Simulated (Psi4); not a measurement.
# WO3 (SMILES [O]=[W](=[O])=[O]): M06-2X/def2-SVPD (core potential)

Aim: the energy change on altering one bond length of WO3 at M06-2X/def2-SVPD (core potential), from 2 runs. 

Program for the calculation: Psi4 1.11.

10 further runs of the same task are left out: 5 that didn't finish, 5 set aside as unsound or not needed.

## (1) Starting point

The species is WO3 (4 atoms), meant as a singlet with charge 0. As SMILES, `[O]=[W](=[O])=[O]`. Geometry: a GFN2-xTB relaxation, a rough one for these elements and not checked as a minimum.

Bond lengths: W1–O2 1.735 Å, W1–O3 1.734 Å, W1–O4 1.734 Å. Angles: O2–W1–O3 116.3°, O2–W1–O4 116.3°, O3–W1–O4 116.3°.

## (2) The energy at M06-2X/def2-SVPD (core potential)

o3w.py

```python
import psi4

psi4.set_memory(1600000000)
psi4.set_num_threads(1)
psi4.core.set_output_file('run.log', False)

mol = psi4.geometry("""
W     -0.002290     0.001670     0.253080
O      1.701700    -0.028520    -0.070750
O     -0.825400     1.486450    -0.101670
O     -0.874010    -1.459590    -0.080670
symmetry c1
no_reorient
no_com
""")

options = {'puream': True, 'e_convergence': 1e-09, 'd_convergence': 1e-08, 'scf_type': 'pk', 'dft_radial_points': 99, 'dft_spherical_points': 590}
psi4.set_options(options)

energy_value, wavefunction = psi4.energy('m06-2x/def2-SVPD', molecule=mol, return_wfn=True)
print('E =', round(energy_value, 9))
for k, v in sorted(psi4.core.scalar_variables().items()):
    print(f'{k:45s} {v:18.10f}')
```

On the command line:

```console
python o3w.py
```

run.log:

```text
[...]
    !!!  WARNING: ECP capability is in beta. Please check occupations closely.  !!!
[...]
  Running in c1 symmetry.
[...]
  Nuclear repulsion =  137.000747574411719
[...]
  Multiplicity = 1
[...]
  Nalpha       = 19
  Nbeta        = 19
[...]
    Number of basis functions: 104
[...]
   @RKS iter   1:  -291.37710750771765   -3.71119e-01   1.47257e-02 ADIIS/DIIS
[...]
   @RKS iter  16:  -292.42384611069275   -1.00044e-11   7.15743e-09 DIIS
[...]
    Orbital Energies [Eh]
    ---------------------
    Doubly Occupied:
       1A    -19.678437     2A    -19.678385     3A    -19.678327
       4A     -3.248858     5A     -1.872912     6A     -1.872800
       7A     -1.859202     8A     -1.067277     9A     -1.027104
      10A     -1.027037    11A     -0.531655    12A     -0.531614
      13A     -0.499547    14A     -0.492611    15A     -0.492405
      16A     -0.417781    17A     -0.408546    18A     -0.403269
      19A     -0.403263
[...]
  @RKS Final Energy:  -292.42384611069275
   => Energetics <=
    Nuclear Repulsion Energy =            137.0007475744117187
    One-Electron Energy =                -695.2305049709310651
    Two-Electron Energy =                 281.8658280328347132
    DFT Exchange-Correlation Energy =     -16.0599167470081525
    Empirical Dispersion Energy =           0.0000000000000000
    VV10 Nonlocal Energy =                  0.0000000000000000
    Total Energy =                       -292.4238461106927502
[...]
 Multipole Moments:
 ------------------------------------------------------------------------------------
     Multipole            Electronic (a.u.)      Nuclear  (a.u.)        Total (a.u.)
 ------------------------------------------------------------------------------------
 L = 1.  Multiply by 2.5417464519 to convert [e a0] to [Debye]
 Dipole X            :          0.0120286           -0.0259648           -0.0139362
 Dipole Y            :         -0.0094579            0.0190862            0.0096283
 Dipole Z            :         -1.3805121            2.8693601            1.4888481
 Magnitude           :                                                    1.4889444
[...]
```

Standard output:

```text
E = -292.423846111
CURRENT ENERGY                                   -292.4238461107
CURRENT REFERENCE ENERGY                         -292.4238461107
DD SOLVATION ENERGY                                 0.0000000000
DFT FUNCTIONAL TOTAL ENERGY                      -292.4238461107
DFT TOTAL ENERGY                                 -292.4238461107
DFT VV10 ENERGY                                     0.0000000000
DFT XC ENERGY                                     -16.0599167470
GRID ELECTRONS ALPHA                               19.0000011228
GRID ELECTRONS BETA                                19.0000011228
GRID ELECTRONS TOTAL                               38.0000022456
NUCLEAR REPULSION ENERGY                          137.0007475744
ONE-ELECTRON ENERGY                              -695.2305049709
PCM POLARIZATION ENERGY                             0.0000000000
PE ENERGY                                           0.0000000000
SCF ITERATION ENERGY                             -292.4238461107
SCF ITERATIONS                                     16.0000000000
SCF TOTAL ENERGY                                 -292.4238461107
TWO-ELECTRON ENERGY                               281.8658280328
XC GRID RADIAL POINTS                              99.0000000000
XC GRID SPHERICAL POINTS                          590.0000000000
XC GRID TOTAL POINTS                           226289.0000000000
```

It took 29 s on 1 thread of Intel Xeon Platinum 8488C (Sapphire Rapids), shared host; peak memory 0.69 GiB.

## (3) The distorted shape: energy and forces at M06-2X/def2-SVPD (core potential)

input.json

```json
{
  "schema_name": "qcschema_input",
  "schema_version": 1,
  "molecule": {
    "schema_name": "qcschema_molecule",
    "schema_version": 2,
    "symbols": ["W", "O", "O", "O"],
    "geometry": [-0.48740761, 0.01171441, 0.57005667, 3.21574695, -0.05389499, -0.13369812, -2.04286008, 2.81754197, -0.10032367, -2.13471967, -2.74966678, -0.06063942],
    "molecular_charge": 0,
    "molecular_multiplicity": 1,
    "fix_symmetry": "c1",
    "fix_com": true,
    "fix_orientation": true
  },
  "driver": "gradient",
  "model": {
    "method": "m06-2x",
    "basis": "def2-SVPD"
  },
  "keywords": {
    "puream": true,
    "e_convergence": 1e-09,
    "d_convergence": 1e-08,
    "scf_type": "pk",
    "dft_radial_points": 99,
    "dft_spherical_points": 590,
    "scf_properties": ["MULLIKEN_CHARGES", "QUADRUPOLE", "MAYER_INDICES"]
  }
}
```

On the command line:

```console
psi4 --qcschema input.json -n 1 --memory 1600MB
```

stdout:

```text
[...]
    !!!  WARNING: ECP capability is in beta. Please check occupations closely.  !!!
[...]
  Running in c1 symmetry.
[...]
  Nuclear repulsion =  130.919463338652491
[...]
  Multiplicity = 1
[...]
  Nalpha       = 19
  Nbeta        = 19
[...]
    Number of basis functions: 104
[...]
   @RKS iter   1:  -291.16836885549293   -2.85865e-01   1.52775e-02 DIIS/ADIIS
[...]
   @RKS iter  18:  -292.37686612391889   -1.68825e-11   9.31653e-09 DIIS
[...]
    Orbital Energies [Eh]
    ---------------------
    Doubly Occupied:
       1A    -19.704306     2A    -19.704244     3A    -19.671829
       4A     -3.267855     5A     -1.893253     6A     -1.879262
       7A     -1.868334     8A     -1.076601     9A     -1.047787
      10A     -0.994100    11A     -0.540919    12A     -0.529192
      13A     -0.507404    14A     -0.491577    15A     -0.476963
      16A     -0.426393    17A     -0.409025    18A     -0.381885
      19A     -0.380441
[...]
  @RKS Final Energy:  -292.37686612391889
   => Energetics <=
    Nuclear Repulsion Energy =            130.9194633386524913
    One-Electron Energy =                -682.9080813511121733
    Two-Electron Energy =                 275.6065833253561550
    DFT Exchange-Correlation Energy =     -15.9948314368153177
    Empirical Dispersion Energy =           0.0000000000000000
    VV10 Nonlocal Energy =                  0.0000000000000000
    Total Energy =                       -292.3768661239188873
[...]
 Multipole Moments:
 ------------------------------------------------------------------------------------
     Multipole            Electronic (a.u.)      Nuclear  (a.u.)        Total (a.u.)
 ------------------------------------------------------------------------------------
 L = 1.  Multiply by 2.5417464519 to convert [e a0] to [Debye]
 Dipole X            :         13.9056665          -14.5183689           -0.6127024
 Dipole Y            :         -0.2561590            0.2758433            0.0196843
 Dipole Z            :         -4.1089396            5.6235037            1.5145641
 Magnitude           :                                                    1.6339205
 L = 2.  Multiply by 1.3450342976 to convert [e a0^2] to [Debye ang]
 Quadrupole XX       :       -192.3753493          155.8965971          -36.4787522
 Quadrupole XY       :          0.5882226           -0.5550469            0.0331757
[...]
  Mulliken Charges: (a.u.)
   Center  Symbol    Alpha    Beta     Spin     Total
       1     W     6.04764  6.04764  0.00000  1.90471
       2     O     4.36823  4.36823  0.00000 -0.73647
       3     O     4.29216  4.29216  0.00000 -0.58433
       4     O     4.29196  4.29196  0.00000 -0.58392
   Total alpha = 19.00000, Total beta = 19.00000, Total charge =  0.00000
  Mayer Bond Indices:
[...]
  -Total Gradient:
     Atom            X                  Y                   Z
    ------   -----------------  -----------------  -----------------
       1       -0.121459060634     0.001708110932     0.007907780964
       2        0.142966654857    -0.002463694845    -0.020568502651
       3       -0.011126617379     0.031043738662     0.002690984350
       4       -0.011994541499    -0.030310497151     0.003208714222
[...]
```

The result, in JSON:

```text
{
 "driver": "gradient",
 "model": {
  "method": "m06-2x",
  "basis": "def2-SVPD"
 },
 "success": true,
 "return_result": [-0.12145906063365867, 0.0017081109324003656, 0.007907780964068745, 0.1429666548570206, -0.002463694844531127, -0.02056850265085293, -0.011126617378997464, 0.031043738661938408, 0.0026909843497638294, -0.011994541499303096, -0.03031049715068207, 0.0032087142216363843],
 "properties": {
  "calcinfo_nbasis": 104,
  "calcinfo_nmo": 104,
  "calcinfo_nalpha": 19,
  "calcinfo_nbeta": 19,
  "calcinfo_natom": 4,
  "nuclear_repulsion_energy": 130.9194633386525,
  "return_energy": -292.3768661239189,
  "return_gradient": [-0.12145906063365867, 0.0017081109324003656, 0.007907780964068745, 0.1429666548570206, -0.002463694844531127, -0.02056850265085293, -0.011126617378997464, 0.031043738661938408, 0.0026909843497638294, -0.011994541499303096, -0.03031049715068207, 0.0032087142216363843],
  "scf_one_electron_energy": -682.9080813511122,
  "scf_two_electron_energy": 275.60658332535616,
  "scf_xc_energy": -15.994831436815318,
  "scf_dipole_moment": [-0.61270243826608, 0.019684338116995548, 1.5145641410040458],
  "scf_total_energy": -292.3768661239189,
  "scf_total_gradient": [-0.12145906063365867, 0.0017081109324003656, 0.007907780964068745, 0.1429666548570206, -0.002463694844531127, -0.02056850265085293, -0.011126617378997464, 0.031043738661938408, 0.0026909843497638294, -0.011994541499303096, -0.03031049715068207, 0.0032087142216363843],
  "scf_iterations": 18
 }
}
```

Wall time 38 s (1 thread of Intel Xeon Platinum 8488C (Sapphire Rapids), shared host); peak memory 0.68 GiB.

## (4) What came out

At M06-2X/def2-SVPD (core potential):

| quantity | value |
| --- | --- |
| first shape: total energy | -292.42385 Eh |
| first shape: dipole moment | 3.78 D |
| first shape: HOMO energy | -10.97 eV |
| first shape: LUMO energy | -4.97 eV |
| first shape: HOMO–LUMO gap | 6.00 eV |
| distorted shape: total energy | -292.37687 Eh |
| distorted shape: dipole moment | 4.15 D |
| distorted shape: HOMO energy | -10.35 eV |
| distorted shape: LUMO energy | -5.27 eV |
| distorted shape: HOMO–LUMO gap | 5.08 eV |
| distorted shape: largest force on an atom | 7.428 eV/Å |
| energy change with the W1–O2 bond stretched from 1.735 to 1.995 Å | 1.278 eV |

In words: With the W1–O2 bond stretched from 1.735 to 1.995 Å the energy rises by 1.28 eV (123 kJ/mol). The first shape isn't relaxed at this level, so the change isn't measured from a minimum.
